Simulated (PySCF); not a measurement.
# How the numerical set-up moves the result for KC⁻ (triplet), part 2 of 3

PySCF 2.14.0; each run moves one setting of the base script, with the edits that it forces. The steps go on from the part before.

### Step 4. 3-21g

Run 2 changes basis set: sto-3g → 3-21g.

input.py reads:

```python
from pyscf import gto, scf, mcscf, mrpt

mol = gto.M(
    atom='K 0 0 0; C 0 0 3.168',
    basis='3-21g',
    charge=-1,
    spin=2,
    verbose=4,
)
mf = scf.ROHF(mol)
mf.kernel()
mc = mcscf.CASSCF(mf, 6, 6)
mc.kernel()
mc.analyze()
mrpt.NEVPT(mc).kernel()
mf.dip_moment()
print('orbital energies (hartree):', mf.mo_energy[..., max(0, mol.nelec[1]-3):mol.nelec[0]+3].round(4))
```

Run with:

```console
$ OMP_NUM_THREADS=1 python input.py
```

Log:

```text
[... 15 set-up lines left out, the same as in an earlier log ...]
number of NR pGTOs = 54
[... 1 set-up line left out, the same as in an earlier log ...]
basis = 3-21g
[... 18 set-up lines left out, the same as in an earlier log ...]
init E= -632.769011604296
  HOMO = -0.0481106788048063  LUMO = -0.0311459919565917  gap/eV = 0.46163
cycle= 1 E= -633.546301178412  delta_E= -0.777  |g|= 0.158  |ddm|= 1.06

WARN: HOMO 0.205817261978178 >= LUMO 0.142019053229224

cycle= 2 E= -633.582899423081  delta_E= -0.0366  |g|= 0.174  |ddm|= 0.876
  HOMO = 0.0884378015345829  LUMO = 0.135643113441562  gap/eV = 1.28452
cycle= 3 E= -633.575054058833  delta_E= 0.00785  |g|= 0.11  |ddm|= 0.841
  HOMO = 0.0647104398612317  LUMO = 0.135766945907567  gap/eV = 1.93355
cycle= 4 E= -633.610951630502  delta_E= -0.0359  |g|= 0.05  |ddm|= 0.838
  HOMO = 0.0324533078159491  LUMO = 0.127782139289977  gap/eV = 2.59403
cycle= 5 E= -633.61947028756  delta_E= -0.00852  |g|= 0.0162  |ddm|= 0.366
  HOMO = 0.0283168773188916  LUMO = 0.122696323851197  gap/eV = 2.56820
cycle= 6 E= -633.620336066872  delta_E= -0.000866  |g|= 0.00816  |ddm|= 0.161
  HOMO = 0.0268013565110299  LUMO = 0.124974239212831  gap/eV = 2.67142
cycle= 7 E= -633.620530620512  delta_E= -0.000195  |g|= 0.00542  |ddm|= 0.0665
  HOMO = 0.020187946421687  LUMO = 0.12381976250583  gap/eV = 2.81997
cycle= 8 E= -633.620638559654  delta_E= -0.000108  |g|= 0.00281  |ddm|= 0.0938
  HOMO = 0.0203447043833089  LUMO = 0.124331804461894  gap/eV = 2.82963
cycle= 9 E= -633.620667661124  delta_E= -2.91e-05  |g|= 0.00124  |ddm|= 0.0356
  HOMO = 0.0198136104697869  LUMO = 0.124661140586853  gap/eV = 2.85305
cycle= 10 E= -633.620672462518  delta_E= -4.8e-06  |g|= 0.00037  |ddm|= 0.00849
  HOMO = 0.0200715735203456  LUMO = 0.124502196751058  gap/eV = 2.84170
cycle= 11 E= -633.620672745667  delta_E= -2.83e-07  |g|= 8.73e-05  |ddm|= 0.00288
  HOMO = 0.0200834605809266  LUMO = 0.124476480367127  gap/eV = 2.84068
cycle= 12 E= -633.620672766885  delta_E= -2.12e-08  |g|= 1.73e-05  |ddm|= 0.00117
  HOMO = 0.0200653583993077  LUMO = 0.124469356296482  gap/eV = 2.84098
cycle= 13 E= -633.620672767213  delta_E= -3.28e-10  |g|= 2.86e-06  |ddm|= 5.19e-05
  HOMO = 0.020063999262533  LUMO = 0.124469441337546  gap/eV = 2.84102
Extra cycle  E= -633.620672767217  delta_E= -3.64e-12  |g|= 1.94e-06  |ddm|= 1.58e-05
converged SCF energy = -633.620672767217

******** <class 'pyscf.mcscf.mc1step.CASSCF'> ********
CAS (4e+2e, 6o), ncore = 10, nvir = 10
max_cycle_macro = 50
max_cycle_micro = 4
conv_tol = 1e-07
conv_tol_grad = None
orbital rotation max_stepsize = 0.02
orbital rotation threshold for CI restart = 0.01
augmented hessian ah_max_cycle = 30
augmented hessian ah_conv_tol = 1e-12
augmented hessian ah_linear dependence = 1e-14
augmented hessian ah_level shift = 1e-08
augmented hessian ah_start_tol = 2.5
augmented hessian ah_start_cycle = 3
augmented hessian ah_grad_trust_region = 3
kf_trust_region = 3
kf_interval = 4
ci_response_space = 4
ci_grad_trust_region = 3
with_dep4 0
natorb = False
canonicalization = True
sorting_mo_energy = False
ao2mo_level = 2
internal_rotation = False
******** <class 'pyscf.fci.direct_spin1.FCISolver'> ********
max. cycles = 50
conv_tol = 1e-08
davidson only = False
linear dependence = 1e-12
level shift = 0.001
max iter space = 12
nroots = 1
pspace_size = 400
spin = None
CASCI E = -633.625098271542  S^2 = 2.0000000
Set conv_tol_grad to 0.000316228
macro iter   1 ( 21 JK    4 micro), CASSCF E = -633.632303523470  dE = -7.20525193e-03  S^2 = 2.0000000
               |grad[o]|=0.00958  |grad[c]|=0.00653  |ddm|=0.135  |maxRot[o]|=0.315
macro iter   2 ( 21 JK    4 micro), CASSCF E = -633.634949138328  dE = -2.64561486e-03  S^2 = 2.0000000
               |grad[o]|=0.00964  |grad[c]|=0.00517  |ddm|=0.0147  |maxRot[o]|=0.246
macro iter   3 (  7 JK    2 micro), CASSCF E = -633.634967781541  dE = -1.86432130e-05  S^2 = 2.0000000
               |grad[o]|=0.000904  |grad[c]|=0.00149  |ddm|=0.00078  |maxRot[o]|=0.0699
macro iter   4 ( 15 JK    4 micro), CASSCF E = -633.634941879383  dE =  2.59021580e-05  S^2 = 2.0000000
               |grad[o]|=0.000412  |grad[c]|=0.00448  |ddm|=0.000858  |maxRot[o]|= 0.11
macro iter   5 ( 21 JK    4 micro), CASSCF E = -633.634942257311  dE = -3.77928018e-07  S^2 = 2.0000000
               |grad[o]|=0.000352  |grad[c]|=0.000243  |ddm|=0.000259  |maxRot[o]|=0.00104
macro iter   6 (  7 JK    2 micro), CASSCF E = -633.634954331445  dE = -1.20741337e-05  S^2 = 2.0000000
               |grad[o]|=0.000269  |grad[c]|=0.000374  |ddm|=0.000146  |maxRot[o]|=0.0383
macro iter   7 (  7 JK    2 micro), CASSCF E = -633.634966044219  dE = -1.17127740e-05  S^2 = 2.0000000
               |grad[o]|=0.000208  |grad[c]|=0.000787  |ddm|=0.000157  |maxRot[o]|=0.0518
macro iter   8 (  5 JK    1 micro), CASSCF E = -633.634971964159  dE = -5.91994058e-06  S^2 = 2.0000000
               |grad[o]|=0.000126  |grad[c]|=0.000888  |ddm|=0.000118  |maxRot[o]|=0.0516
macro iter   9 (  4 JK    1 micro), CASSCF E = -633.634972669358  dE = -7.05199000e-07  S^2 = 2.0000000
               |grad[o]|=4.18e-05  |grad[c]|=0.000216  |ddm|=0.000109  |maxRot[o]|=0.0248
macro iter  10 (  1 JK    1 micro), CASSCF E = -633.634972669467  dE = -1.08798304e-10  S^2 = 2.0000000
               |grad[o]|=3.06e-06  |grad[c]|=7.5e-06  |ddm|=2.98e-05  |maxRot[o]|=    0
1-step CASSCF converged in  10 macro (109 JK  25 micro) steps
CASSCF canonicalization
Density matrix diagonal elements [1.99897372 1.78492636 1.00266913 1.00266913 0.10538083 0.10538083]
CASSCF energy = -633.634972669467
CASCI E = -633.634972669467  E(CI) = -6.10826573466807  S^2 = 2.0000000
Natural occ [1.99904188 1.78485821 1.00275345 1.00275345 0.10529651 0.10529651]
Natural orbital (expansion on meta-Lowdin AOs) in CAS space
               #1        #2        #3        #4        #5
0 K 1s          -0.00010  -0.00136   0.00000  -0.00000  -0.00000
0 K 2s          -0.00248  -0.00686   0.00000  -0.00000  -0.00000
0 K 3s          -0.00482  -0.01850   0.00000  -0.00000  -0.00000
0 K 4s           0.11588   0.92886  -0.00001   0.00006   0.00000
0 K 5s          -0.00026   0.20212  -0.00000   0.00004  -0.00001
0 K 2px          0.00000   0.00000  -0.00019   0.00020   0.00039
0 K 2py         -0.00000  -0.00000  -0.00020  -0.00019   0.00043
0 K 2pz         -0.00104   0.00019  -0.00000   0.00000   0.00000
0 K 3px         -0.00000   0.00000   0.00018  -0.00019  -0.00227
0 K 3py          0.00000  -0.00000   0.00019   0.00018  -0.00250
0 K 3pz          0.00943  -0.00393  -0.00000   0.00000  -0.00000
0 K 4px          0.00000  -0.00002   0.03658  -0.03793   0.67055
0 K 4py         -0.00000   0.00001   0.03793   0.03658   0.73789
0 K 4pz          0.02262  -0.10292   0.00000  -0.00002   0.00001
0 K 5px         -0.00000  -0.00000  -0.00142   0.00147   0.00668
0 K 5py          0.00000   0.00000  -0.00147  -0.00142   0.00735
0 K 5pz          0.00232  -0.10042  -0.00000   0.00001  -0.00000
1 C 1s           0.01222  -0.00129   0.00000  -0.00000  -0.00000
1 C 2s           0.99199  -0.10332   0.00000  -0.00001  -0.00000
1 C 3s           0.04164  -0.04073   0.00000  -0.00000   0.00000
1 C 2px          0.00000  -0.00003   0.69219  -0.71774  -0.03731
1 C 2py         -0.00000   0.00002   0.71775   0.69219  -0.04106
1 C 2pz          0.00355  -0.25016  -0.00003   0.00042  -0.00001
1 C 3px          0.00000  -0.00001   0.03758  -0.03897   0.03486
1 C 3py         -0.00000   0.00001   0.03897   0.03758   0.03836
1 C 3pz         -0.00018  -0.01929  -0.00000   0.00002  -0.00000
               #6
0 K 1s           0.00000
0 K 2s           0.00000
0 K 3s           0.00000
0 K 4s          -0.00002
0 K 5s           0.00002
0 K 2px         -0.00043
0 K 2py          0.00039
0 K 2pz         -0.00000
0 K 3px          0.00250
0 K 3py         -0.00227
0 K 3pz          0.00000
0 K 4px         -0.73789
0 K 4py          0.67055
0 K 4pz         -0.00010
0 K 5px         -0.00735
0 K 5py          0.00668
0 K 5pz          0.00001
1 C 1s           0.00000
1 C 2s           0.00001
1 C 3s          -0.00001
1 C 2px          0.04106
1 C 2py         -0.03731
1 C 2pz          0.00004
1 C 3px         -0.03836
1 C 3py          0.03486
1 C 3pz          0.00002
<mo_coeff-mcscf|mo_coeff-hf>  1      1        1.00000000
<mo_coeff-mcscf|mo_coeff-hf>  2      2        0.99999998
<mo_coeff-mcscf|mo_coeff-hf>  3      5        0.99999990
<mo_coeff-mcscf|mo_coeff-hf>  4      3        0.99998498
<mo_coeff-mcscf|mo_coeff-hf>  5      4        0.99998490
<mo_coeff-mcscf|mo_coeff-hf>  6      6        0.99993660
<mo_coeff-mcscf|mo_coeff-hf>  7      7        0.99999896
<mo_coeff-mcscf|mo_coeff-hf>  8      8        0.99928832
<mo_coeff-mcscf|mo_coeff-hf>  9      9        0.51335437
<mo_coeff-mcscf|mo_coeff-hf>  9      10       0.85817603
<mo_coeff-mcscf|mo_coeff-hf>  10     9        0.85817599
<mo_coeff-mcscf|mo_coeff-hf>  10     10      -0.51335434
<mo_coeff-mcscf|mo_coeff-hf>  11     11       0.99921587
<mo_coeff-mcscf|mo_coeff-hf>  12     12       0.99621207
<mo_coeff-mcscf|mo_coeff-hf>  13     13       0.99998206
<mo_coeff-mcscf|mo_coeff-hf>  14     14       0.99998198
<mo_coeff-mcscf|mo_coeff-hf>  15     15       0.83708811
<mo_coeff-mcscf|mo_coeff-hf>  15     21       0.54586497
<mo_coeff-mcscf|mo_coeff-hf>  16     16       0.83708812
<mo_coeff-mcscf|mo_coeff-hf>  16     20       0.54586496
<mo_coeff-mcscf|mo_coeff-hf>  17     17       0.99686737
<mo_coeff-mcscf|mo_coeff-hf>  18     18       0.99871179
<mo_coeff-mcscf|mo_coeff-hf>  19     15      -0.53737561
<mo_coeff-mcscf|mo_coeff-hf>  19     21       0.81333191
<mo_coeff-mcscf|mo_coeff-hf>  20     16      -0.53737561
<mo_coeff-mcscf|mo_coeff-hf>  20     20       0.81333192
<mo_coeff-mcscf|mo_coeff-hf>  21     19       0.99941305
<mo_coeff-mcscf|mo_coeff-hf>  22     22       0.99950343
<mo_coeff-mcscf|mo_coeff-hf>  23     23       0.74916482
<mo_coeff-mcscf|mo_coeff-hf>  23     24       0.66200837
<mo_coeff-mcscf|mo_coeff-hf>  24     23      -0.66200836
<mo_coeff-mcscf|mo_coeff-hf>  24     24       0.74916481
<mo_coeff-mcscf|mo_coeff-hf>  25     25       0.99999463
<mo_coeff-mcscf|mo_coeff-hf>  26     26       0.99999136
** Largest CI components **
  [alpha occ-orbitals] [beta occ-orbitals]            CI coefficient
  [0 1 2 3]            [0 1]                          -0.944429143000
  [0 2 3 4]            [0 4]                           0.226479271146
  [0 2 3 5]            [0 5]                           0.226479272720
 ** Mulliken pop on meta-lowdin orthogonal AOs  **
 ** Mulliken pop  **
pop of  0 K 1s            2.00000
pop of  0 K 2s            1.99998
pop of  0 K 3s            1.99984
pop of  0 K 4s            1.56767
pop of  0 K 5s            0.07292
pop of  0 K 2px           2.00000
pop of  0 K 2py           2.00000
pop of  0 K 2pz           2.00000
pop of  0 K 3px           1.99995
pop of  0 K 3py           1.99995
pop of  0 K 3pz           1.99961
pop of  0 K 4px           0.10749
pop of  0 K 4py           0.10749
pop of  0 K 4pz           0.01999
pop of  0 K 5px           0.00005
pop of  0 K 5py           0.00005
pop of  0 K 5pz           0.01803
pop of  1 C 1s            1.99992
pop of  1 C 2s            1.98669
pop of  1 C 3s            0.00650
pop of  1 C 2px           0.99735
pop of  1 C 2py           0.99735
pop of  1 C 2pz           0.11201
pop of  1 C 3px           0.00322
pop of  1 C 3py           0.00322
pop of  1 C 3pz           0.00074
 ** Mulliken atomic charges  **
charge of    0K =     -0.89300
charge of    1C =     -0.10700
Mulliken spin population analysis on meta-Lowdin AOs:
 ** Mulliken pop on meta-lowdin orthogonal AOs  **
 ** Mulliken pop  **
pop of  0 K 1s            0.00000
pop of  0 K 2s            0.00000
pop of  0 K 3s            0.00000
pop of  0 K 4s            0.00003
pop of  0 K 5s           -0.00000
pop of  0 K 2px           0.00000
pop of  0 K 2py           0.00000
pop of  0 K 2pz           0.00000
pop of  0 K 3px           0.00000
pop of  0 K 3py           0.00000
pop of  0 K 3pz           0.00000
pop of  0 K 4px           0.00315
pop of  0 K 4py           0.00315
pop of  0 K 4pz          -0.00000
pop of  0 K 5px           0.00001
pop of  0 K 5py           0.00001
pop of  0 K 5pz          -0.00000
pop of  1 C 1s            0.00000
pop of  1 C 2s            0.00059
pop of  1 C 3s            0.00000
pop of  1 C 2px           0.99373
pop of  1 C 2py           0.99373
pop of  1 C 2pz          -0.00000
pop of  1 C 3px           0.00280
pop of  1 C 3py           0.00280
pop of  1 C 3pz          -0.00000
 ** Mulliken atomic charges  **
charge of    0K =     18.99366
charge of    1C =      4.00634
spop of 0 K 1s          0.00000
spop of 0 K 2s          0.00000
spop of 0 K 3s          0.00000
spop of 0 K 4s          0.00003
spop of 0 K 5s         -0.00000
spop of 0 K 2px         0.00000
spop of 0 K 2py         0.00000
spop of 0 K 2pz         0.00000
spop of 0 K 3px         0.00000
spop of 0 K 3py         0.00000
spop of 0 K 3pz         0.00000
spop of 0 K 4px         0.00315
spop of 0 K 4py         0.00315
spop of 0 K 4pz        -0.00000
spop of 0 K 5px         0.00001
spop of 0 K 5py         0.00001
spop of 0 K 5pz        -0.00000
spop of 1 C 1s          0.00000
spop of 1 C 2s          0.00059
spop of 1 C 3s          0.00000
spop of 1 C 2px         0.99373
spop of 1 C 2py         0.99373
spop of 1 C 2pz        -0.00000
spop of 1 C 3px         0.00280
spop of 1 C 3py         0.00280
spop of 1 C 3pz        -0.00000
Mulliken atomic spins:
spin of  0K =      0.00634
spin of  1C =      1.99366

******** <class 'pyscf.mrpt.nevpt2.NEVPT'> ********
NEVPT2 (4e+2e, 6o), ncore = 10, nvir = 10
root = 0
Natural occ [1.99904188 1.78485821 1.00275345 1.00275345 0.10529651 0.10529651]
Natural orbital (expansion on meta-Lowdin AOs) in CAS space
               #1        #2        #3        #4        #5
0 K 1s          -0.00010  -0.00136   0.00000  -0.00000  -0.00000
0 K 2s          -0.00248  -0.00686   0.00000  -0.00000  -0.00000
0 K 3s          -0.00482  -0.01850   0.00000  -0.00000  -0.00000
0 K 4s           0.11588   0.92886  -0.00001   0.00006   0.00000
0 K 5s          -0.00026   0.20212  -0.00000   0.00004  -0.00001
0 K 2px          0.00000   0.00000  -0.00019   0.00020   0.00039
0 K 2py         -0.00000  -0.00000  -0.00020  -0.00019   0.00043
0 K 2pz         -0.00104   0.00019  -0.00000   0.00000   0.00000
0 K 3px         -0.00000   0.00000   0.00018  -0.00019  -0.00227
0 K 3py          0.00000  -0.00000   0.00019   0.00018  -0.00250
0 K 3pz          0.00943  -0.00393  -0.00000   0.00000  -0.00000
0 K 4px          0.00000  -0.00002   0.03658  -0.03793   0.67055
0 K 4py         -0.00000   0.00001   0.03793   0.03658   0.73789
0 K 4pz          0.02262  -0.10292   0.00000  -0.00002   0.00001
0 K 5px         -0.00000  -0.00000  -0.00142   0.00147   0.00668
0 K 5py          0.00000   0.00000  -0.00147  -0.00142   0.00735
0 K 5pz          0.00232  -0.10042  -0.00000   0.00001  -0.00000
1 C 1s           0.01222  -0.00129   0.00000  -0.00000  -0.00000
1 C 2s           0.99199  -0.10332   0.00000  -0.00001  -0.00000
1 C 3s           0.04164  -0.04073   0.00000  -0.00000   0.00000
1 C 2px          0.00000  -0.00003   0.69219  -0.71774  -0.03731
1 C 2py         -0.00000   0.00002   0.71775   0.69219  -0.04106
1 C 2pz          0.00355  -0.25016  -0.00003   0.00042  -0.00001
1 C 3px          0.00000  -0.00001   0.03758  -0.03897   0.03486
1 C 3py         -0.00000   0.00001   0.03897   0.03758   0.03836
1 C 3pz         -0.00018  -0.01929  -0.00000   0.00002  -0.00000
               #6
0 K 1s           0.00000
0 K 2s           0.00000
0 K 3s           0.00000
0 K 4s          -0.00002
0 K 5s           0.00002
0 K 2px         -0.00043
0 K 2py          0.00039
0 K 2pz         -0.00000
0 K 3px          0.00250
0 K 3py         -0.00227
0 K 3pz          0.00000
0 K 4px         -0.73789
0 K 4py          0.67055
0 K 4pz         -0.00010
0 K 5px         -0.00735
0 K 5py          0.00668
0 K 5pz          0.00001
1 C 1s           0.00000
1 C 2s           0.00001
1 C 3s          -0.00001
1 C 2px          0.04106
1 C 2py         -0.03731
1 C 2pz          0.00004
1 C 3px         -0.03836
1 C 3py          0.03486
1 C 3pz          0.00002
<CAS-nat-orb|mo-hf>  11     11       0.99905375
<CAS-nat-orb|mo-hf>  12     12       0.99605437
<CAS-nat-orb|mo-hf>  13     13       0.97994844
<CAS-nat-orb|mo-hf>  14     14       0.97994835
<CAS-nat-orb|mo-hf>  15     16       0.73992418
<CAS-nat-orb|mo-hf>  15     20       0.46878910
<CAS-nat-orb|mo-hf>  16     15       0.73992417
<CAS-nat-orb|mo-hf>  16     21       0.46878910
Sr    (-1)',   E = -0.00319230921653
Si    (+1)',   E = -0.00000340466328
Sijrs (0)  ,   E = -0.00082408510832
Sijr  (+1) ,   E = -0.00037528388774
Srsi  (-1) ,   E = -0.00093263081349
Srs   (-2) ,   E = -0.02306542257916
Sij   (+2) ,   E = -0.00004704456892
Sir   (0)' ,   E = -0.00042833473117
Nevpt2 Energy = -0.028868515568621

WARN: System has nonzero charge -1; the dipole moment is origin-dependent.
Location of origin: [0. 0. 0.]

Dipole moment(X, Y, Z, Debye):  0.00000, -0.00000,  3.93283
orbital energies (hartree): [-0.793  -0.5581  0.0039  0.0201  0.0201  0.1245  0.1245  0.1376]
```

It took 1.3 s on 1 thread of Intel Xeon 6975P-C, shared host.

Outcome: E(SCF) = -633.620673 Eh (-95.6820 eV from the base), 13 cycles, E(CAS) − E(SCF) = -0.01430 Eh, NEVPT2 = -0.02887 Eh.

Natural occupations of the active orbitals: 2.00, 1.78, 1.00, 1.00, 0.11, 0.11. 3 lie more than 0.1 from a whole number, so several configurations matter.

(Part 2 of 3 ends here.)
